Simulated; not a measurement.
# Sr2Al: a trial structure relaxed, part 3 of 3

Where does this trial cell of Sr2Al go when cell and atoms are let free?

DFT PBE, scalar-relativistic, plane waves, PAW. The steps go on from the part before.

**4. Final relaxation**

The end of the coarse run is made exact in the group found at a tolerance of 0.06 Å and reduced to its primitive cell.

input.yaml

```yaml
crystal:
  lattice:
    - [7.0011303841, 0.0, 0.0]
    - [0.0, 7.0011303841, 0.0]
    - [0.0, 0.0, 7.0011303841]
  atoms:
    - { symbol: Sr, position: [0.75, 0.75, 0.75] }
    - { symbol: Sr, position: [0.25, 0.25, 0.75] }
    - { symbol: Sr, position: [0.25, 0.75, 0.25] }
    - { symbol: Sr, position: [0.75, 0.25, 0.25] }
    - { symbol: Al, position: [0.0, 0.0, 0.0] }
    - { symbol: Al, position: [0.5, 0.5, 0.5] }
basis:
  ecutwfc: 420
kpoints:
  mp_grid: { grid: [6, 6, 6] }
hamiltonian:
  xc: pbe
scf:
  occupations: { method: gaussian, width: 0.1 }
output:
  forces: true
  stress: true
  eigenvalues: true
relax:
  adjacent_minimum: "off"
  f_tol: 0.01
  max_steps: 80
  cell: { stress_tol: 0.05 }
```

Run with:

```sh
$ dft run input.yaml --threads 1 --pin off --max-ram 2560MiB --backend cpu --events-out ev --progress --plain --runs-dir out
```

Output:

```text
Warning: RAYON_NUM_THREADS=1 ignored (pool sized by the plan → 1); use --threads N
Engine: dft, aarch64-unknown-linux-gnu
Pseudopotentials: kind: paw
Pseudopotential: Sr, paw, valence charge 10, recommended cutoff 420 eV (normal), Sr.paw
Pseudopotential: Al, paw, valence charge 3, recommended cutoff 420 eV (normal), Al.paw
Functional definition: PBE
  parameter kappa = 0.804
  parameter beta = 0.06672455060314922
  exchange = pbe_x(kappa = kappa, mu = beta*pi^2/3)
  correlation = pbe_c(beta = beta)
Crystal: 6 atoms, lattice volume = 343.166 Å³
Basis set: ecut = 420 eV, 6667 PW (Γ), exchange–correlation on 96×96×96 points (8 copies of the dense FFT grid, shifted against one another)
Bands: 29, of which v1, the nominal top of the filled ones, is band 23 counted from 1 (22 counted from 0)
Symmetry: 48 space group operations
Space group: Pn-3m (ITA 224), of the structure as read, at distance tolerance 7.0e-5 Å
k-points: 20 of 216
Non-local potential: Sr, projectors of the file, l = 0: 3, l = 1: 2, l = 2: 2
Non-local potential: Al, projectors of the file, l = 0: 2, l = 1: 2, l = 2: 1
PAW form: soft (Blöchl's): semilocal exchange-correlation on the pseudo side does not see the compensation charge
PAW one-centre angular grid: Sr, 110 points (default); XC on 64 Gauss nodes
PAW one-centre angular grid: Al, 110 points (default); XC on 64 Gauss nodes
Initial density: superposition of atomic densities (neutral atoms: chi_scale 0, normalization atom), corrected by the library's trained network
Initial wavefunctions: pseudopotential atomic-orbital guess
Functional: x = pbe(κ = 0.804, μ = 0.2195149727645171), c = pbe(β = 0.06672455060314922)
SCF iter   1: F=—  HF=-15248.628591 eV  |F-HF|=—  |Δ(HF+E_count)|=         —  Δρ=1.42e-3  dr2=1.05e-2  ethr=1.77e-3  ⟨swp⟩=11.1  Hψ=3508  notcnv=0
preconditioner: auto → Kerker (q_TF=auto, 1.952 Å⁻¹)  [metal: Δε(μ)=0.062 eV  Ē_g=2.695 eV  σ=0.100 eV  W_gap=0.34  n_scr=32 (ndim 8)  ℏωp=7.5 eV  f_vac=0.000  D(μ)=8.64/eV (n_scr^D=56)]
SCF iter   2: F=—  HF=-15248.633264 eV  |F-HF|=—  |Δ(HF+E_count)|=   4.67e-3  Δρ=1.01e-3  dr2=5.57e-3  ethr=2.27e-5  ⟨swp⟩=2.5  Hψ=1157  notcnv=0
SCF iter   3: F=—  HF=-15248.635709 eV  |F-HF|=—  |Δ(HF+E_count)|=   2.45e-3  Δρ=3.31e-4  dr2=1.74e-4  ethr=1.21e-5  ⟨swp⟩=3.0  Hψ=977  notcnv=0
SCF iter   4: F=—  HF=-15248.635803 eV  |F-HF|=—  |Δ(HF+E_count)|=   9.34e-5  Δρ=1.52e-4  dr2=4.11e-5  ethr=3.79e-7  ⟨swp⟩=1.8  Hψ=633  notcnv=0
SCF iter   5: F=—  HF=-15248.636103 eV  |F-HF|=—  |Δ(HF+E_count)|=   3.00e-4  Δρ=2.12e-5  dr2=1.67e-6  ethr=8.93e-8  ⟨swp⟩=2.0  Hψ=675  notcnv=0
SCF iter   6: F=—  HF=-15248.636105 eV  |F-HF|=—  |Δ(HF+E_count)|=   2.15e-6  Δρ=6.85e-6  dr2=2.47e-7  ethr=3.63e-9  ⟨swp⟩=2.0  Hψ=725  notcnv=0
SCF iter   7: F=-15248.636105 eV  HF=-15248.636105 eV  |F-HF|=5.50e-9  |Δ(HF+E_count)|=   1.07e-7  Δρ=2.17e-6  dr2=1.34e-8  ethr=2.17e-10  ⟨swp⟩=10.9  Hψ=3342  notcnv=0
SCF 1 converged in 7 iterations: F = -15248.636105 eV  dr2 = 1.34e-8
relax step   1: F+E_penalty+E_count = -15248.63610543 eV  Δ(F+E_penalty+E_count) = +0.000e0 eV  max|allowed force component| = 1.156e-18 eV/Å  Δτ_max = 0.0000 Å  P = +0.322 GPa  Ω = 343.166 Å³  (7 SCF iters, dr2 threshold 1.00e-7 eV, accepted)
Crystal: 6 atoms, lattice volume = 348.397 Å³
Basis set: ecut = 420 eV, 6859 PW (Γ), exchange–correlation on 96×96×96 points (8 copies of the dense FFT grid, shifted against one another)
Initial density: handed on by an earlier stage of this run
Initial wavefunctions: those handed on with the density
iter 1 solved again at ethr=3.96e-6 eV; its pass at ethr=3.10e-3 eV (dr2=1.82e-3 eV) is discarded
SCF iter   1: F=—  HF=-15248.643375 eV  |F-HF|=—  |Δ(HF+E_count)|=         —  Δρ=2.98e-4  dr2=1.40e-3  ethr=3.96e-6  ⟨swp⟩=2.4  Hψ=3272  notcnv=0
preconditioner: auto → Kerker (q_TF=auto, 1.947 Å⁻¹)  [metal: Δε(μ)=0.057 eV  Ē_g=2.675 eV  σ=0.100 eV  W_gap=0.31  n_scr=32 (ndim 8)  ℏωp=7.4 eV  f_vac=0.000  D(μ)=8.69/eV (n_scr^D=56)]
SCF iter   2: F=—  HF=-15248.643178 eV  |F-HF|=—  |Δ(HF+E_count)|=   1.97e-4  Δρ=1.72e-4  dr2=4.76e-4  ethr=3.05e-6  ⟨swp⟩=1.1  Hψ=586  notcnv=0
SCF iter   3: F=—  HF=-15248.643110 eV  |F-HF|=—  |Δ(HF+E_count)|=   6.81e-5  Δρ=5.18e-5  dr2=2.94e-5  ethr=1.03e-6  ⟨swp⟩=2.0  Hψ=662  notcnv=0
SCF iter   4: F=—  HF=-15248.643358 eV  |F-HF|=—  |Δ(HF+E_count)|=   2.48e-4  Δρ=1.23e-5  dr2=9.50e-7  ethr=6.40e-8  ⟨swp⟩=2.1  Hψ=702  notcnv=0
SCF iter   5: F=-15248.643359 eV  HF=-15248.643359 eV  |F-HF|=1.88e-8  |Δ(HF+E_count)|=   7.81e-7  Δρ=3.92e-6  dr2=1.25e-7  ethr=5.64e-10  ⟨swp⟩=8.4  Hψ=2892  notcnv=0
SCF 2 converged in 5 iterations: F = -15248.643359 eV  dr2 = 1.25e-7
relax step   2: F+E_penalty+E_count = -15248.64335884 eV  Δ(F+E_penalty+E_count) = -7.253e-3 eV  max|allowed force component| = 7.373e-18 eV/Å  Δτ_max = 0.0000 Å  P = +0.135 GPa  Ω = 348.397 Å³  energy of the carried Pulay correction = -1.796e-4 eV  (5 SCF iters, dr2 threshold 2.60e-7 eV, accepted)
Crystal: 6 atoms, lattice volume = 352.279 Å³
Basis set: ecut = 420 eV, 6931 PW (Γ), exchange–correlation on 96×96×96 points (8 copies of the dense FFT grid, shifted against one another)
iter 1 solved again at ethr=1.83e-6 eV; its pass at ethr=3.10e-3 eV (dr2=8.43e-4 eV) is discarded
SCF iter   1: F=—  HF=-15248.644810 eV  |F-HF|=—  |Δ(HF+E_count)|=         —  Δρ=2.13e-4  dr2=7.41e-4  ethr=1.83e-6  ⟨swp⟩=3.1  Hψ=3757  notcnv=0
preconditioner: auto → Kerker (q_TF=auto, 1.943 Å⁻¹)  [metal: Δε(μ)=0.056 eV  Ē_g=2.669 eV  σ=0.100 eV  W_gap=0.31  n_scr=32 (ndim 8)  ℏωp=7.4 eV  f_vac=0.000  D(μ)=8.82/eV (n_scr^D=56)]
SCF iter   2: F=—  HF=-15248.644694 eV  |F-HF|=—  |Δ(HF+E_count)|=   1.16e-4  Δρ=1.29e-4  dr2=2.70e-4  ethr=1.61e-6  ⟨swp⟩=1.0  Hψ=580  notcnv=0
SCF iter   3: F=—  HF=-15248.644664 eV  |F-HF|=—  |Δ(HF+E_count)|=   2.94e-5  Δρ=3.36e-5  dr2=1.08e-5  ethr=5.87e-7  ⟨swp⟩=2.0  Hψ=677  notcnv=0
SCF iter   4: F=—  HF=-15248.644909 eV  |F-HF|=—  |Δ(HF+E_count)|=   2.45e-4  Δρ=7.81e-6  dr2=5.56e-7  ethr=2.34e-8  ⟨swp⟩=2.5  Hψ=911  notcnv=0
SCF iter   5: F=—  HF=-15248.644909 eV  |F-HF|=—  |Δ(HF+E_count)|=   2.86e-7  Δρ=2.35e-6  dr2=6.03e-8  ethr=1.21e-9  ⟨swp⟩=2.5  Hψ=885  notcnv=0
SCF iter   6: F=-15248.644909 eV  HF=-15248.644909 eV  |F-HF|=9.64e-10  |Δ(HF+E_count)|=   4.19e-9  Δρ=7.14e-7  dr2=4.56e-9  ethr=9.94e-11  ⟨swp⟩=7.1  Hψ=2638  notcnv=0
SCF 3 converged in 6 iterations: F = -15248.644909 eV  dr2 = 4.56e-9
relax step   3: F+E_penalty+E_count = -15248.64490943 eV  Δ(F+E_penalty+E_count) = -1.551e-3 eV  max|allowed force component| = 5.036e-18 eV/Å  Δτ_max = 0.0000 Å  P = +0.005 GPa  Ω = 352.279 Å³  energy of the carried Pulay correction = -3.112e-4 eV  (6 SCF iters, dr2 threshold 4.57e-8 eV, accepted)
Initial wavefunctions: pseudopotential atomic-orbital guess (no wavefunctions were taken with the density)
iter 1 solved again at ethr=7.07e-7 eV; its pass at ethr=3.10e-3 eV (dr2=3.25e-4 eV) is discarded
SCF iter   1: F=—  HF=-15248.645029 eV  |F-HF|=—  |Δ(HF+E_count)|=         —  Δρ=7.95e-6  dr2=1.20e-7  ethr=7.07e-7  ⟨swp⟩=4.8  Hψ=5510  notcnv=0
eigensolver tolerance schedule: the retry pair's looser diagonalisation over-reported the residual by 2706.78 of it (diagonalisation noise at 1.61 of the residual, at the tolerance the schedule requests for it); recorded, not acted on — ethr = c·dr2/N_el stays at c = 1.0e-1
preconditioner: auto → Kerker (q_TF=auto, 1.943 Å⁻¹)  [metal: Δε(μ)=0.057 eV  Ē_g=2.672 eV  σ=0.100 eV  W_gap=0.31  n_scr=32 (ndim 8)  ℏωp=7.4 eV  f_vac=0.000  D(μ)=8.85/eV (n_scr^D=56)]
SCF iter   2: F=—  HF=-15248.645273 eV  |F-HF|=—  |Δ(HF+E_count)|=   2.44e-4  Δρ=4.33e-6  dr2=1.39e-8  ethr=2.61e-10  ⟨swp⟩=3.4  Hψ=1363  notcnv=0
SCF iter   3: F=—  HF=-15248.645273 eV  |F-HF|=—  |Δ(HF+E_count)|=   2.33e-7  Δρ=2.23e-6  dr2=5.36e-9  ethr=3.01e-11  ⟨swp⟩=2.0  Hψ=727  notcnv=0
SCF iter   4: F=—  HF=-15248.645273 eV  |F-HF|=—  |Δ(HF+E_count)|=   7.87e-8  Δρ=2.12e-7  dr2=4.10e-10  ethr=1.17e-11  ⟨swp⟩=3.0  Hψ=1025  notcnv=0
SCF iter   5: F=—  HF=-15248.645273 eV  |F-HF|=—  |Δ(HF+E_count)|=  1.91e-10  Δρ=7.85e-8  dr2=6.73e-11  ethr=1.00e-12  ⟨swp⟩=2.0  Hψ=725  notcnv=0
SCF iter   6: F=-15248.645273 eV  HF=-15248.645273 eV  |F-HF|=1.09e-11  |Δ(HF+E_count)|=  1.27e-11  Δρ=4.91e-8  dr2=2.09e-11  ethr=1.00e-12  ⟨swp⟩=7.2  Hψ=2530  notcnv=0
SCF 4 converged in 6 iterations: F = -15248.645273 eV  dr2 = 2.09e-11
relax step   4: F+E_penalty+E_count = -15248.64527347 eV  Δ(F+E_penalty+E_count) = -3.640e-4 eV  max|allowed force component| = 5.036e-18 eV/Å  Δτ_max = 0.0000 Å  P = +0.006 GPa  Ω = 352.279 Å³  stress off target by 6.38e-3 GPa  SCF on the basis re-selected at this cell (its energy is not comparable with the rows above)  (6 SCF iters)
basis re-selected at this cell: Δ(F+E_penalty+E_count) = -3.640e-4 eV, ΔP = +0.002 GPa vs the last step (what re-selecting the basis moved, of the pressure what is left beyond the Pulay correction that the steps carried, after the strain that the cell walked since its last selection, with what the two solves' SCF thresholds leave and, on support functions, any second-order correction that the steps lacked; it is no measure of the basis error at this ecutwfc). This SCF's stress stands 6.38e-3 GPa from its target on what of the cell is left free (relax.cell.stress_tol is 5.00e-2 GPa) and its largest allowed force component is 5.04e-18 eV/Å (relax.f_tol is 1.00e-2 eV/Å): within both
SCF converged after 6 iterations
Free energy (F): -15248.645273 eV
Harris-Foulkes:  -15248.645273 eV  (|F-HF|=1.09e-11)
Internal energy: -15248.601031 eV  (E = F + TS)
E sigma→0 (E₀):  -15248.623152 eV
Entropy (-TS):   -0.044242 eV (-7.374 meV/atom)
Fermi energy:    2.903002 eV
--- Per-component energies (eV) ---
  E_band       = -631.511062
  E_kinetic    = 1005.357196
  E_local      = -3547.110033  (includes V_loc(G=0)·N_el)
  E_nonlocal   = 832.863543
  E_hartree    = 968.061207
  E_xc         = -759.674540
  E_vxc        = -688.510008  (∫ρ·V_xc dr)
  E_paw        = -11713.628172  (= ΣΔE_a)
  E_vpaw       = -170.234168  (= ΣTr[D̂ρ^β])
  E_aug_tail   = -0.000009  (compensation charges beyond the density's cutoff)
  E_ewald      = -2034.470223
  E_smearing   = -0.044242  (= −TS)
  E_closure    = -0.000000  (closes the sum)
  Σ components = -15248.645273   (vs F -15248.645273, Δ=0.00e0)
--- Forces (eV/Å), atoms counted from 1 ---
  atom   1  Sr    -0.00000000    -0.00000000     0.00000000
  atom   2  Sr    -0.00000000     0.00000000     0.00000000
  atom   3  Sr     0.00000000    -0.00000000     0.00000000
  atom   4  Sr    -0.00000000    -0.00000000     0.00000000
  atom   5  Al     0.00000000    -0.00000000    -0.00000000
  atom   6  Al    -0.00000000     0.00000000    -0.00000000
  max |Σ_I F_I| component: 1.16e-18 eV/Å
--- Stress (GPa, compression-positive) ---
        0.006378      -0.000000      -0.000000
       -0.000000       0.006378      -0.000000
       -0.000000      -0.000000       0.006378
  P = ⅓ Tr σ = 0.0064 GPa (0.064 kbar)
--- Band table (eV; the first three rows and the last of 20) ---
  k-point 0: bands = ["-33.7091", "-33.7072", "-33.7072", "-33.7072", "-15.7483", "-15.7483", "-15.7290", "-15.7290", "-15.7290", "-15.7224", "-15.7224", "-15.7224", "-15.6667", "-15.6244", "-15.6244", "-15.6244", "-2.1406", "-0.9137", "1.7454", "1.7454", "1.7454", "2.0218", "3.6661", "3.6661", "3.7876", "3.7876", "3.8403", "3.8403", "3.8403"]
  k-point 1: bands = ["-33.7090", "-33.7073", "-33.7072", "-33.7072", "-15.7470", "-15.7466", "-15.7303", "-15.7287", "-15.7287", "-15.7242", "-15.7227", "-15.7227", "-15.6639", "-15.6273", "-15.6246", "-15.6246", "-2.0735", "-1.0174", "1.7569", "1.8327", "1.8327", "2.0081", "3.5042", "3.5182", "3.5182", "3.6667", "3.6991", "3.7708", "4.2722"]
  k-point 2: bands = ["-33.7086", "-33.7077", "-33.7072", "-33.7072", "-15.7435", "-15.7418", "-15.7338", "-15.7289", "-15.7279", "-15.7279", "-15.7232", "-15.7232", "-15.6563", "-15.6352", "-15.6248", "-15.6248", "-1.8820", "-1.2793", "1.7991", "1.9567", "2.0864", "2.0864", "2.9965", "2.9965", "3.4046", "3.6610", "3.6734", "3.7323", "4.4568"]
  k-point 19: bands = ["-33.7078", "-33.7076", "-33.7076", "-33.7076", "-15.7478", "-15.7478", "-15.7478", "-15.7225", "-15.7225", "-15.7214", "-15.7214", "-15.7214", "-15.6683", "-15.6238", "-15.6238", "-15.6238", "-1.8377", "-1.0315", "1.6143", "1.6143", "1.6143", "2.3758", "2.3758", "2.3758", "3.7538", "3.7538", "3.7538", "4.6869", "4.6869"]
--- Relaxed structure (3 steps of the walk, 3 accepted, 1 SCFs on fresh bases) ---
  F+E_penalty+E_count = -15248.64527347 eV   max|allowed force component| = 5.036e-18 eV/Å   (the final SCF, on the basis selected at the relaxed cell)
  cell:  # Å, volume = 352.2786 Å³
    - [7.062559180573089, -1.2839532962581574e-34, -3.2098832406453945e-35]
    - [-1.2839532962581574e-34, 7.062559180573089, -3.209883240645393e-35]
    - [-1.6049416203226966e-34, -3.209883240645393e-35, 7.062559180573089]
  atoms:
    - { symbol: Sr, position: [0.75, 0.75, 0.75] }
    - { symbol: Sr, position: [0.25, 0.25, 0.75] }
    - { symbol: Sr, position: [0.25, 0.75, 0.25] }
    - { symbol: Sr, position: [0.75, 0.25, 0.25] }
    - { symbol: Al, position: [-5.664445614849963e-35, -1.262314407187674e-35, -1.2408231238304947e-35] }
    - { symbol: Al, position: [0.5, 0.5, 0.5] }
```

It took 43 s on 1 thread of Arm Neoverse V1, shared host; peak memory 0.53 GiB.

Step by step:

```csv
step,E - E(step 1) (eV/cell),largest force component (eV/Å),pressure (GPa),volume (Å³)
1,0.0000,0.0000,0.32,343.17
2,-0.0073,0.0000,0.14,348.40
3,-0.0088,0.0000,0.00,352.28
4,-0.0092,0.0000,0.01,352.28
```

Step 1 is the start. Step 4 repeats the geometry before it on a plane-wave basis chosen anew for that cell, so its energy need not be comparable with the rows above.

|  | before | after | change |
| --- | --- | --- | --- |
| a (Å) | 7.001 | 7.063 | +0.9 % |
| b (Å) | 7.001 | 7.063 | +0.9 % |
| c (Å) | 7.001 | 7.063 | +0.9 % |
| volume (Å³/atom) | 57.19 | 58.71 | +2.7 % |
| shortest distance (Å) | 3.032 | 3.058 | +0.9 % |
| space group (0.01 Å) | Pn-3m | Pn-3m | same |

The run keeps the 48 symmetry operations of the start, so it could not have lowered the symmetry.

**5. Summary of results**

The summary covers parts 1 to 3. Changes of volume or cell count from the first structure of part 1.

```
                              quantity                                                                      value
symmetry at the end (tolerance 0.05 Å)                                                space group Pn-3m (No. 224)
                     conventional cell  a = 7.063 Å, b = 7.063 Å, c = 7.063 Å, α = 90.00°, β = 90.00°, γ = 90.00°
                                volume                                                              58.71 Å³/atom
              energy over the elements                                                              +0.55 eV/atom
                       gap on the mesh                                                               none (metal)
```

What this shows: The space group Pn-3m (No. 224) is kept, and the volume per atom grows by 98.7 % from the first guess. The formation energy is positive, so the separate elements lie lower. No finished test with a distortion of lower symmetry is shown, so the end may be a saddle point.
